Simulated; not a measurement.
# Cs4N3: from a guess to a relaxed structure, part 2 of 4

Where does this trial cell of Cs4N3 go when cell and atoms are let free?

DFT PBE, scalar-relativistic, plane waves, PAW.

## Step 4: Coarse relaxation

Changes to input.yaml since step 3:

```diff
@@ -29 +29,6 @@
   spin_polarized: true
+relax:
+  adjacent_minimum: "off"
+  f_tol: 0.04
+  max_steps: 70
+  cell: { stress_tol: 0.4 }
```

The run is started by

```
> dft run input.yaml --threads 1 --pin off --max-ram 2048MiB --backend cpu --events-out ev --progress --plain --runs-dir out
```

Standard output:

```text
Warning: RAYON_NUM_THREADS=1 ignored (pool sized by the plan → 1); use --threads N
Engine: dft, aarch64-unknown-linux-gnu
Pseudopotentials: kind: paw
Pseudopotential: Cs, paw, valence charge 9, recommended cutoff 420 eV (normal), Cs.paw
Pseudopotential: N, paw, valence charge 5, recommended cutoff 420 eV (normal), N.paw
Functional definition: PBE
  parameter kappa = 0.804
  parameter beta = 0.06672455060314922
  exchange = pbe_x(kappa = kappa, mu = beta*pi^2/3)
  correlation = pbe_c(beta = beta)
Crystal: 7 atoms, lattice volume = 279.541 Å³
Basis set: ecut = 420 eV, 5449 PW (Γ), exchange–correlation on 90×90×90 points (8 copies of the dense FFT grid, shifted against one another)
Bands: 34, of which v1, the nominal top of the filled ones, is band 26 counted from 1 (25 counted from 0)
Symmetry: 48 space group operations
Space group: Pm-3m (ITA 221), of the structure as read, at distance tolerance 6.5e-5 Å
Magnetic group: BNS 221.92 (UNI 1594), of the structure as read, at distance tolerance 6.5e-5 Å
k-points: 10 of 64
Non-local potential: Cs, projectors of the file, l = 0: 3, l = 1: 2, l = 2: 2, l = 3: 2
Non-local potential: N, projectors of the file, l = 0: 2, l = 1: 2, l = 2: 1
PAW form: soft (Blöchl's): semilocal exchange-correlation on the pseudo side does not see the compensation charge
PAW one-centre angular grid: Cs, 194 points (default); XC on 64 Gauss nodes
PAW one-centre angular grid: N, 110 points (default); XC on 64 Gauss nodes
Initial density: superposition of atomic densities (chi_scale 0.1, normalization cell, long waves kept (reshape's long-wave potential 0.04 eV rms))
Starting moments: Σ|m| = 3 μB on 3 of 7 sites
Initial wavefunctions: pseudopotential atomic-orbital guess
Functional: x = pbe(κ = 0.804, μ = 0.2195149727645171), c = pbe(β = 0.06672455060314922)
SCF iter   1: F=—  HF=-23827.678129 eV  |F-HF|=—  |Δ(HF+E_count)|=         —  Δρ=3.14e-2 (↑1.24e-2 ↓3.14e-2)  dr2=5.23e0  dr2_m=4.48e-1  M=5.078 μB ∫|m|=5.298 μB  β_m=1.00  ethr=3.10e-3  ⟨swp⟩=9.2  Hψ=3443  notcnv=0
preconditioner: auto → Kerker (q_TF=auto, 2.055 Å⁻¹)  [metal: Δε(μ)=0.020 eV  Ē_g=9.041 eV  σ=0.100 eV  W_gap=0.11  n_scr=32 (ndim 8)  ℏωp=14.6 eV  f_vac=0.000  D(μ)=10.23/eV (n_scr^D=80)]
spin=Collinear: Kerker preconditioning applied to the charge; magnetization (m = ρ↑ − ρ↓) channel mixes plain (no charge-response kernel on spin).
SCF iter   2: F=—  HF=-23827.139671 eV  |F-HF|=—  |Δ(HF+E_count)|=   5.38e-1  Δρ=1.21e-2 (↑5.26e-3 ↓1.21e-2)  dr2=1.01e0  dr2_m=5.01e-2  M=5.026 μB ∫|m|=5.423 μB  β_m=1.00  ethr=3.10e-3  ⟨swp⟩=2.0  Hψ=1249  notcnv=0  defer=39
SCF iter   3: F=—  HF=-23827.086870 eV  |F-HF|=—  |Δ(HF+E_count)|=   5.28e-2  Δρ=5.99e-3 (↑3.99e-3 ↓5.99e-3)  dr2=4.04e-1  dr2_m=1.36e-2  M=5.000 μB ∫|m|=5.369 μB  β_m=1.00  ethr=1.98e-3  ⟨swp⟩=2.0  Hψ=1001  notcnv=0  defer=39
SCF iter   4: F=—  HF=-23827.101673 eV  |F-HF|=—  |Δ(HF+E_count)|=   1.48e-2  Δρ=3.86e-3 (↑3.86e-3 ↓2.85e-3)  dr2=6.74e-2  dr2_m=3.27e-3  M=5.018 μB ∫|m|=5.405 μB  β_m=1.00  ethr=7.92e-4  ⟨swp⟩=2.2  Hψ=1296  notcnv=0  defer=41
SCF iter   5: F=—  HF=-23827.138167 eV  |F-HF|=—  |Δ(HF+E_count)|=   3.65e-2  Δρ=1.84e-3 (↑1.84e-3 ↓1.16e-3)  dr2=4.47e-2  dr2_m=1.91e-3  M=5.008 μB ∫|m|=5.392 μB  β_m=1.00  ethr=1.32e-4  ⟨swp⟩=2.0  Hψ=901  notcnv=0  defer=41
SCF iter   6: F=—  HF=-23827.174158 eV  |F-HF|=—  |Δ(HF+E_count)|=   3.60e-2  Δρ=7.57e-4 (↑7.57e-4 ↓6.94e-4)  dr2=8.03e-3  dr2_m=6.97e-4  M=5.018 μB ∫|m|=5.378 μB  β_m=0.30  ethr=8.76e-5  ⟨swp⟩=2.0  Hψ=1132  notcnv=0  defer=41
Mixer restart at iter 6: flushing history
spin-set hold released at iteration 6 (site moments contracting): the magnetisation degrees of freedom join the quasi-Newton model from the next iteration; the mixer history was flushed
SCF iter   7: F=—  HF=-23827.185359 eV  |F-HF|=—  |Δ(HF+E_count)|=   1.12e-2  Δρ=7.07e-4 (↑5.68e-4 ↓7.07e-4)  dr2=6.30e-3  dr2_m=6.27e-4  M=5.017 μB ∫|m|=5.378 μB  β_m=0.65  ethr=1.57e-5  ⟨swp⟩=1.1  Hψ=671  notcnv=0  defer=41
SCF iter   8: F=—  HF=-23827.199288 eV  |F-HF|=—  |Δ(HF+E_count)|=   1.39e-2  Δρ=5.35e-4 (↑2.56e-4 ↓5.35e-4)  dr2=2.09e-3  dr2_m=2.21e-4  M=5.020 μB ∫|m|=5.379 μB  β_m=0.82  ethr=1.24e-5  ⟨swp⟩=2.0  Hψ=1162  notcnv=0  defer=41
SCF iter   9: F=—  HF=-23827.200432 eV  |F-HF|=—  |Δ(HF+E_count)|=   1.14e-3  Δρ=4.42e-4 (↑1.91e-4 ↓4.42e-4)  dr2=1.72e-3  dr2_m=1.09e-4  M=5.018 μB ∫|m|=5.370 μB  β_m=0.91  ethr=4.10e-6  ⟨swp⟩=2.0  Hψ=1131  notcnv=0  defer=41
SCF iter  10: F=—  HF=-23827.201093 eV  |F-HF|=—  |Δ(HF+E_count)|=   6.60e-4  Δρ=1.25e-4 (↑7.09e-5 ↓1.25e-4)  dr2=1.08e-4  dr2_m=1.31e-5  M=5.021 μB ∫|m|=5.360 μB  β_m=0.96  ethr=3.37e-6  ⟨swp⟩=2.0  Hψ=1151  notcnv=0  defer=41
SCF iter  11: F=—  HF=-23827.201180 eV  |F-HF|=—  |Δ(HF+E_count)|=   8.79e-5  Δρ=7.06e-5 (↑3.30e-5 ↓7.06e-5)  dr2=6.61e-5  dr2_m=3.03e-6  M=5.021 μB ∫|m|=5.358 μB  β_m=0.98  ethr=2.12e-7  ⟨swp⟩=2.1  Hψ=1158  notcnv=0  defer=41
SCF iter  12: F=—  HF=-23827.201314 eV  |F-HF|=—  |Δ(HF+E_count)|=   1.34e-4  Δρ=3.69e-5 (↑1.59e-5 ↓3.69e-5)  dr2=2.45e-5  dr2_m=8.93e-7  M=5.021 μB ∫|m|=5.355 μB  β_m=0.99  ethr=1.30e-7  ⟨swp⟩=2.1  Hψ=1100  notcnv=0  defer=41
SCF iter  13: F=—  HF=-23827.201322 eV  |F-HF|=—  |Δ(HF+E_count)|=   7.45e-6  Δρ=1.11e-5 (↑1.11e-5 ↓1.11e-5)  dr2=8.82e-6  dr2_m=1.66e-8  M=5.021 μB ∫|m|=5.353 μB  β_m=0.99  ethr=4.80e-8  ⟨swp⟩=2.2  Hψ=1028  notcnv=0  defer=41
SCF iter  14: F=—  HF=-23827.201318 eV  |F-HF|=—  |Δ(HF+E_count)|=   3.56e-6  Δρ=5.71e-6 (↑4.61e-6 ↓5.71e-6)  dr2=5.68e-7  dr2_m=1.09e-8  M=5.021 μB ∫|m|=5.353 μB  β_m=1.00  ethr=1.73e-8  ⟨swp⟩=2.1  Hψ=932  notcnv=0  defer=41
SCF iter  15: F=-23827.201319 eV  HF=-23827.201319 eV  |F-HF|=3.86e-8  |Δ(HF+E_count)|=   6.86e-7  Δρ=1.72e-6 (↑1.72e-6 ↓1.68e-6)  dr2=2.02e-8  dr2_m=2.78e-9  M=5.022 μB ∫|m|=5.354 μB  ethr=1.96e-10  ⟨swp⟩=12.1  Hψ=3956  notcnv=0
SCF 1 converged in 15 iterations: F = -23827.201319 eV  dr2 = 2.02e-8
relax step   1: F+E_penalty+E_count = -23827.20131883 eV  Δ(F+E_penalty+E_count) = +0.000e0 eV  max|allowed force component| = 8.445e-29 eV/Å  Δτ_max = 0.0000 Å  P = -1.166 GPa  Ω = 279.541 Å³  (15 SCF iters, dr2 threshold 1.00e-7 eV, accepted)
Crystal: 7 atoms, lattice volume = 258.339 Å³
Basis set: ecut = 420 eV, 5041 PW (Γ), exchange–correlation on 90×90×90 points (8 copies of the dense FFT grid, shifted against one another)
Initial density: handed on by an earlier stage of this run
Starting moments: Σ|m| = 3 μB on 3 of 7 sites; this step starts from the density that it was given
Initial wavefunctions: those handed on with the density
iter 1 solved again at ethr=9.23e-6 eV; its pass at ethr=3.10e-3 eV (dr2=4.71e-3 eV) is discarded
SCF iter   1: F=—  HF=-23827.315534 eV  |F-HF|=—  |Δ(HF+E_count)|=         —  Δρ=1.00e-3 (↑7.34e-4 ↓1.00e-3)  dr2=4.29e-3  dr2_m=1.17e-3  M=5.007 μB ∫|m|=5.283 μB  β_m=0.30  ethr=9.23e-6  ⟨swp⟩=2.5  Hψ=4060  notcnv=0
preconditioner: auto → Kerker (q_TF=auto, 2.082 Å⁻¹)  [metal: Δε(μ)=0.008 eV  Ē_g=9.169 eV  σ=0.100 eV  W_gap=0.04  n_scr=32 (ndim 8)  ℏωp=15.1 eV  f_vac=0.048  D(μ)=10.42/eV (n_scr^D=80)]
spin=Collinear: Kerker preconditioning applied to the charge; magnetization (m = ρ↑ − ρ↓) channel mixes plain (no charge-response kernel on spin).
SCF iter   2: F=—  HF=-23827.317162 eV  |F-HF|=—  |Δ(HF+E_count)|=   1.63e-3  Δρ=7.38e-4 (↑5.38e-4 ↓7.38e-4)  dr2=3.01e-3  dr2_m=6.09e-4  M=5.008 μB ∫|m|=5.286 μB  β_m=0.65  ethr=8.41e-6  ⟨swp⟩=1.0  Hψ=680  notcnv=0
SCF iter   3: F=—  HF=-23827.319861 eV  |F-HF|=—  |Δ(HF+E_count)|=   2.70e-3  Δρ=1.98e-4 (↑1.09e-4 ↓1.98e-4)  dr2=1.07e-3  dr2_m=1.12e-5  M=5.010 μB ∫|m|=5.289 μB  β_m=0.77  ethr=5.89e-6  ⟨swp⟩=2.4  Hψ=1143  notcnv=0
SCF iter   4: F=—  HF=-23827.320127 eV  |F-HF|=—  |Δ(HF+E_count)|=   2.67e-4  Δρ=1.42e-4 (↑8.17e-5 ↓1.42e-4)  dr2=5.23e-4  dr2_m=1.17e-5  M=5.011 μB ∫|m|=5.287 μB  β_m=0.89  ethr=2.10e-6  ⟨swp⟩=1.6  Hψ=793  notcnv=0
SCF iter   5: F=—  HF=-23827.320279 eV  |F-HF|=—  |Δ(HF+E_count)|=   1.51e-4  Δρ=4.15e-5 (↑3.70e-5 ↓4.15e-5)  dr2=2.27e-5  dr2_m=1.19e-6  M=5.012 μB ∫|m|=5.278 μB  β_m=0.94  ethr=1.03e-6  ⟨swp⟩=2.1  Hψ=1244  notcnv=0
SCF iter   6: F=—  HF=-23827.320319 eV  |F-HF|=—  |Δ(HF+E_count)|=   4.02e-5  Δρ=2.35e-5 (↑1.92e-5 ↓2.35e-5)  dr2=8.97e-6  dr2_m=7.39e-8  M=5.012 μB ∫|m|=5.279 μB  β_m=0.97  ethr=4.45e-8  ⟨swp⟩=2.0  Hψ=1094  notcnv=0
SCF iter   7: F=-23827.320330 eV  HF=-23827.320329 eV  |F-HF|=6.49e-7  |Δ(HF+E_count)|=   9.87e-6  Δρ=8.95e-6 (↑8.95e-6 ↓6.75e-6)  dr2=5.52e-7  dr2_m=4.80e-8  M=5.012 μB ∫|m|=5.279 μB  ethr=1.37e-9  ⟨swp⟩=5.7  Hψ=3487  notcnv=0
SCF 2 converged in 7 iterations: F = -23827.320330 eV  dr2 = 5.52e-7
relax step   2: F+E_penalty+E_count = -23827.32032966 eV  Δ(F+E_penalty+E_count) = -1.190e-1 eV  max|allowed force component| = 2.963e-30 eV/Å  Δτ_max = 0.0000 Å  P = -0.379 GPa  Ω = 258.339 Å³  energy of the carried Pulay correction = +1.326e-2 eV  (7 SCF iters, dr2 threshold 7.00e-7 eV, accepted)
Initial wavefunctions: pseudopotential atomic-orbital guess (no wavefunctions were taken with the density)
iter 1 solved again at ethr=6.22e-7 eV; its pass at ethr=3.10e-3 eV (dr2=3.17e-4 eV) is discarded
SCF iter   1: F=—  HF=-23827.311041 eV  |F-HF|=—  |Δ(HF+E_count)|=         —  Δρ=1.14e-4 (↑1.14e-4 ↓4.39e-5)  dr2=9.92e-6  dr2_m=3.49e-6  M=5.012 μB ∫|m|=5.279 μB  β_m=0.30  ethr=6.22e-7  ⟨swp⟩=3.1  Hψ=5330  notcnv=0
preconditioner: auto → Kerker (q_TF=auto, 2.082 Å⁻¹)  [metal: Δε(μ)=0.007 eV  Ē_g=9.196 eV  σ=0.100 eV  W_gap=0.04  n_scr=32 (ndim 8)  ℏωp=15.1 eV  f_vac=0.065  D(μ)=10.33/eV (n_scr^D=80)]
spin=Collinear: Kerker preconditioning applied to the charge; magnetization (m = ρ↑ − ρ↓) channel mixes plain (no charge-response kernel on spin).
SCF iter   2: F=—  HF=-23827.311068 eV  |F-HF|=—  |Δ(HF+E_count)|=   2.65e-5  Δρ=7.83e-5 (↑7.83e-5 ↓2.93e-5)  dr2=3.58e-6  dr2_m=1.68e-6  M=5.012 μB ∫|m|=5.279 μB  β_m=0.54  ethr=1.95e-8  ⟨swp⟩=1.9  Hψ=1004  notcnv=0
SCF iter   3: F=—  HF=-23827.311047 eV  |F-HF|=—  |Δ(HF+E_count)|=   2.07e-5  Δρ=1.93e-5 (↑1.93e-5 ↓8.25e-6)  dr2=3.57e-7  dr2_m=9.11e-8  M=5.012 μB ∫|m|=5.279 μB  β_m=0.61  ethr=7.02e-9  ⟨swp⟩=2.0  Hψ=1116  notcnv=0
SCF iter   4: F=—  HF=-23827.311049 eV  |F-HF|=—  |Δ(HF+E_count)|=   2.11e-6  Δρ=1.84e-6 (↑1.76e-6 ↓1.84e-6)  dr2=8.19e-8  dr2_m=1.68e-9  M=5.012 μB ∫|m|=5.279 μB  β_m=0.81  ethr=7.00e-10  ⟨swp⟩=2.0  Hψ=1118  notcnv=0
SCF iter   5: F=—  HF=-23827.311049 eV  |F-HF|=—  |Δ(HF+E_count)|=   1.50e-7  Δρ=8.91e-7 (↑7.14e-7 ↓8.91e-7)  dr2=2.27e-8  dr2_m=3.35e-10  M=5.012 μB ∫|m|=5.279 μB  β_m=0.90  ethr=1.61e-10  ⟨swp⟩=2.1  Hψ=1083  notcnv=0
SCF iter   6: F=—  HF=-23827.311049 eV  |F-HF|=—  |Δ(HF+E_count)|=   1.02e-8  Δρ=6.58e-7 (↑3.34e-7 ↓6.58e-7)  dr2=8.80e-9  dr2_m=1.90e-10  M=5.012 μB ∫|m|=5.279 μB  β_m=0.95  ethr=4.44e-11  ⟨swp⟩=2.2  Hψ=1031  notcnv=0
SCF iter   7: F=-23827.311049 eV  HF=-23827.311049 eV  |F-HF|=4.51e-10  |Δ(HF+E_count)|=  5.17e-10  Δρ=2.80e-7 (↑1.82e-7 ↓2.80e-7)  dr2=6.98e-10  dr2_m=4.83e-11  M=5.012 μB ∫|m|=5.279 μB  ethr=8.78e-12  ⟨swp⟩=7.8  Hψ=2779  notcnv=0
SCF 3 converged in 7 iterations: F = -23827.311049 eV  dr2 = 6.98e-10
relax step   3: F+E_penalty+E_count = -23827.31104942 eV  Δ(F+E_penalty+E_count) = +9.280e-3 eV  max|allowed force component| = 3.118e-30 eV/Å  Δτ_max = 0.0000 Å  P = -0.437 GPa  Ω = 258.339 Å³  stress off target by 4.37e-1 GPa  SCF on the basis re-selected at this cell (its energy is not comparable with the rows above)  (7 SCF iters)
[... 14 lines left out ...]
relax step   4: F+E_penalty+E_count = -23827.32942997 eV  Δ(F+E_penalty+E_count) = -1.838e-2 eV  max|allowed force component| = 8.147e-30 eV/Å  Δτ_max = 0.0000 Å  P = +0.093 GPa  Ω = 247.866 Å³  energy of the carried Pulay correction = +6.533e-3 eV  (7 SCF iters, dr2 threshold 4.78e-7 eV, accepted)
iter 1 solved again at ethr=5.90e-7 eV; its pass at ethr=3.10e-3 eV (dr2=3.01e-4 eV) is discarded
SCF iter   1: F=—  HF=-23827.323261 eV  |F-HF|=—  |Δ(HF+E_count)|=         —  Δρ=7.35e-5 (↑7.35e-5 ↓2.80e-5)  dr2=4.67e-6  dr2_m=1.39e-6  M=5.008 μB ∫|m|=5.248 μB  β_m=0.30  ethr=5.90e-7  ⟨swp⟩=3.2  Hψ=5401  notcnv=0
preconditioner: auto → Kerker (q_TF=auto, 2.096 Å⁻¹)  [metal: Δε(μ)=0.006 eV  Ē_g=9.211 eV  σ=0.100 eV  W_gap=0.04  n_scr=32 (ndim 8)  ℏωp=15.5 eV  f_vac=0.060  D(μ)=10.24/eV (n_scr^D=80)]
spin=Collinear: Kerker preconditioning applied to the charge; magnetization (m = ρ↑ − ρ↓) channel mixes plain (no charge-response kernel on spin).
SCF iter   2: F=—  HF=-23827.323224 eV  |F-HF|=—  |Δ(HF+E_count)|=   3.74e-5  Δρ=4.98e-5 (↑4.98e-5 ↓1.84e-5)  dr2=1.38e-6  dr2_m=6.67e-7  M=5.008 μB ∫|m|=5.248 μB  β_m=0.51  ethr=9.16e-9  ⟨swp⟩=2.0  Hψ=1103  notcnv=0
SCF iter   3: F=—  HF=-23827.323233 eV  |F-HF|=—  |Δ(HF+E_count)|=   9.32e-6  Δρ=1.40e-5 (↑1.40e-5 ↓5.84e-6)  dr2=1.45e-7  dr2_m=4.92e-8  M=5.008 μB ∫|m|=5.247 μB  β_m=0.63  ethr=2.71e-9  ⟨swp⟩=2.0  Hψ=1116  notcnv=0
SCF iter   4: F=—  HF=-23827.323234 eV  |F-HF|=—  |Δ(HF+E_count)|=   9.46e-7  Δρ=7.73e-7 (↑7.73e-7 ↓7.72e-7)  dr2=1.19e-8  dr2_m=2.51e-10  M=5.008 μB ∫|m|=5.247 μB  β_m=0.82  ethr=2.84e-10  ⟨swp⟩=2.0  Hψ=1119  notcnv=0
SCF iter   5: F=-23827.323234 eV  HF=-23827.323234 eV  |F-HF|=4.27e-9  |Δ(HF+E_count)|=   2.14e-8  Δρ=3.22e-7 (↑3.07e-7 ↓3.22e-7)  dr2=3.28e-9  dr2_m=1.69e-11  M=5.008 μB ∫|m|=5.247 μB  ethr=8.78e-12  ⟨swp⟩=8.1  Hψ=2942  notcnv=0
SCF 5 converged in 5 iterations: F = -23827.323234 eV  dr2 = 3.28e-9
relax step   5: F+E_penalty+E_count = -23827.32323403 eV  Δ(F+E_penalty+E_count) = +6.196e-3 eV  max|allowed force component| = 3.451e-30 eV/Å  Δτ_max = 0.0000 Å  P = +0.071 GPa  Ω = 247.866 Å³  stress off target by 7.13e-2 GPa  SCF on the basis re-selected at this cell (its energy is not comparable with the rows above)  (5 SCF iters)
basis re-selected at this cell: Δ(F+E_penalty+E_count) = +6.196e-3 eV, ΔP = -0.022 GPa vs the last step (what re-selecting the basis moved, of the pressure what is left beyond the Pulay correction that the steps carried, after the strain that the cell walked since its last selection, with what the two solves' SCF thresholds leave and, on support functions, any second-order correction that the steps lacked; it is no measure of the basis error at this ecutwfc). This SCF's stress stands 7.13e-2 GPa from its target on what of the cell is left free (relax.cell.stress_tol is 4.00e-1 GPa) and its largest allowed force component is 3.45e-30 eV/Å (relax.f_tol is 4.00e-2 eV/Å): within both
SCF converged after 5 iterations
Magnetization: 5.0080 μB (28.0040 up, 22.9960 down)
Absolute magnetization: 5.2449 μB (∫|ρ↑−ρ↓|, with the PAW one-centre terms)
Spin contamination: 0.1006 ħ² per cell (⟨S²⟩ above its minimum at these occupations)
Per-site moments (μB) at R_I (Å): [(0.023042325948732987, 1.295586615314634), (0.0230423259487328, 1.295586615314634), (0.02304232594873249, 1.295586615314634), (0.08949171276451959, 1.295586615314634), (1.5649943840019107, 1.295586615314634), (1.5649943840019083, 1.295586615314634), (1.5649943840019087, 1.295586615314634)]
Free energy (F): -23827.323234 eV
Harris-Foulkes:  -23827.323234 eV  (|F-HF|=4.27e-9)
Internal energy: -23827.272040 eV  (E = F + TS)
E sigma→0 (E₀):  -23827.297637 eV
Entropy (-TS):   -0.051194 eV (-7.313 meV/atom)
Fermi energy:    5.217469 eV
--- Per-component energies (eV) ---
  E_band       = -209.093144
  E_kinetic    = 942.007168
  E_local      = -1709.828005  (includes V_loc(G=0)·N_el)
  E_nonlocal   = 262.325670
  E_hartree    = 581.206531
  E_xc         = -873.165382
  E_vxc        = -728.746155  (∫ρ·V_xc dr)
  E_paw        = -20645.899250  (= ΣΔE_a)
  E_vpaw       = -137.264640  (= ΣTr[D̂ρ^β])
  E_aug_tail   = 0.000249  (compensation charges beyond the density's cutoff)
  E_ewald      = -2383.919021
  E_smearing   = -0.051194  (= −TS)
  E_closure    = 0.000000  (closes the sum)
  Σ components = -23827.323234   (vs F -23827.323234, Δ=0.00e0)
--- Forces (eV/Å), atoms counted from 1 ---
  atom   1  Cs    -0.00000000     0.00000000    -0.00000000
  atom   2  Cs     0.00000000     0.00000000     0.00000000
  atom   3  Cs    -0.00000000    -0.00000000     0.00000000
  atom   4  Cs     0.00000000     0.00000000     0.00000000
  atom   5  N      0.00000000    -0.00000000    -0.00000000
  atom   6  N      0.00000000     0.00000000     0.00000000
  atom   7  N     -0.00000000    -0.00000000    -0.00000000
  max |Σ_I F_I| component: 2.89e-30 eV/Å
--- Stress (GPa, compression-positive) ---
        0.071272      -0.000000       0.000000
       -0.000000       0.071272       0.000000
        0.000000       0.000000       0.071272
  P = ⅓ Tr σ = 0.0713 GPa (0.713 kbar)
--- Band table (eV; the first three rows and the last of 20) ---
  k-point 0 ↑: bands = ["-17.0338", "-16.9271", "-16.9271", "-16.2087", "-7.6874", "-7.6874", "-7.6485", "-4.3563", "-4.3563", "-4.3563", "-3.7364", "-3.7364", "-3.7364", "-3.7344", "-3.7344", "-3.7344", "-3.0720", "-3.0720", "-3.0720", "3.6218", "3.6218", "3.6218", "4.1009", "4.1009", "4.1009", "4.1010", "4.1010", "4.1010", "5.2637", "7.4209", "7.4209", "7.4209", "8.5552", "9.6259"]
  k-point 1 ↑: bands = ["-17.0189", "-16.9402", "-16.9262", "-16.2093", "-7.7341", "-7.7289", "-7.6989", "-4.3027", "-4.3027", "-4.2408", "-3.7982", "-3.7982", "-3.7088", "-3.7088", "-3.6669", "-3.5901", "-3.1061", "-3.1061", "-2.9859", "3.2749", "3.6073", "3.6073", "3.7333", "3.7510", "4.0739", "4.0739", "4.0775", "4.0775", "5.6492", "7.6080", "7.8600", "7.8600", "8.8607", "9.0901"]
  k-point 2 ↑: bands = ["-16.9942", "-16.9630", "-16.9253", "-16.2100", "-7.7789", "-7.7595", "-7.7560", "-4.2311", "-4.2311", "-4.1526", "-3.8791", "-3.8791", "-3.6791", "-3.6791", "-3.5586", "-3.4418", "-3.1433", "-3.1433", "-2.9049", "2.9664", "3.3920", "3.4228", "3.5940", "3.5940", "4.0510", "4.0510", "4.0516", "4.0516", "6.1701", "7.9894", "8.4483", "8.4493", "8.8052", "8.8052"]
  k-point 9 ↓: bands = ["-16.9417", "-16.9417", "-16.9417", "-16.1385", "-6.0735", "-6.0735", "-6.0735", "-4.6532", "-3.8597", "-3.8597", "-3.4333", "-3.4333", "-3.4333", "-3.2470", "-3.2470", "-3.2470", "-2.7117", "-2.7117", "-2.7117", "4.3441", "4.3441", "4.3441", "4.5699", "4.8572", "4.8572", "4.8572", "5.3682", "5.3682", "7.7267", "7.7267", "7.7267", "8.5927", "10.1133", "11.1082"]
--- Relaxed structure (3 steps of the walk, 3 accepted, 2 SCFs on fresh bases) ---
  F+E_penalty+E_count = -23827.32323403 eV   max|allowed force component| = 3.451e-30 eV/Å   (the final SCF, on the basis selected at the relaxed cell)
  cell:  # Å, volume = 247.8663 Å³
    - [6.28163207425277, -5.216060266048763e-34, -3.0814879110195774e-33]
    - [-1.0351873451081393e-33, 6.28163207425277, 0.0]
    - [-3.59506922952284e-33, 2.5679065925163143e-34, 6.28163207425277]
  atoms:
    - { symbol: Cs, position: [0.5, -1.1781986363400112e-34, 3.927328787793746e-35] }
    - { symbol: Cs, position: [-4.628637499911001e-34, 0.5, -1.1781986363399892e-34] }
    - { symbol: Cs, position: [-3.0857583333213244e-35, -4.7127945453581615e-34, 0.5] }
    - { symbol: Cs, position: [0.5, 0.5, 0.5] }
    - { symbol: N, position: [-4.235904621129035e-34, 0.5, 0.5] }
    - { symbol: N, position: [0.5, 4.712794545357998e-34, 0.5] }
    - { symbol: N, position: [0.5, 0.5, -7.854657575593838e-35] }
--- Löwdin populations: 7 sites ---
  site symbol       q [e]    m [muB]
     0     Cs      8.1928    -0.0360
     1     Cs      8.1928    -0.0360
     2     Cs      8.1928    -0.0360
     3     Cs      8.1783     0.0174
     4      N      5.9022     1.7183
     5      N      5.9022     1.7183
     6      N      5.9022     1.7183
  spilling = 0.010526 (of n_electrons = 51.000000)
```

Wall time 83 s (1 thread of Arm Neoverse V1, shared host); peak memory 0.57 GiB.

The steps of the relaxation:

| step | E - E(step 1) (eV/cell) | largest force component (eV/Å) | pressure (GPa) | volume (Å³) |
| --- | --- | --- | --- | --- |
| 1 | 0.0000 | 0.0000 | -1.17 | 279.54 |
| 2 | -0.1190 | 0.0000 | -0.38 | 258.34 |
| 3 | -0.1097 | 0.0000 | -0.44 | 258.34 |
| 4 | -0.1281 | 0.0000 | 0.09 | 247.87 |
| 5 | -0.1219 | 0.0000 | 0.07 | 247.87 |

Step 1 is the start. Steps 3, 5 each repeat the geometry before them on a plane-wave basis chosen anew, so the energy can jump there without any move.

|  | before | after | change |
| --- | --- | --- | --- |
| a (Å) | 6.539 | 6.282 | -3.9 % |
| b (Å) | 6.539 | 6.282 | -3.9 % |
| c (Å) | 6.539 | 6.282 | -3.9 % |
| volume (Å³/atom) | 39.93 | 35.41 | -11.3 % |
| shortest distance (Å) | 3.269 | 3.141 | -3.9 % |
| space group (0.01 Å) | Pm-3m | Pm-3m | same |

Forces and stress were held to the start's 48 operations: a distortion of lower symmetry was not tested.

Site by site:

| atom | moment in the atom's sphere (μB) | Löwdin electrons |
| --- | --- | --- |
| Cs1 | 0.02 | 8.19 |
| Cs2 | 0.02 | 8.19 |
| Cs3 | 0.02 | 8.19 |
| Cs4 | 0.09 | 8.18 |
| N5 | 1.56 | 5.90 |
| N6 | 1.56 | 5.90 |
| N7 | 1.56 | 5.90 |

The Löwdin counts miss 0.54 of the 51 electrons, which the atomic orbitals do not span, so they are no charges.

(Part 2 of 4 ends here.)
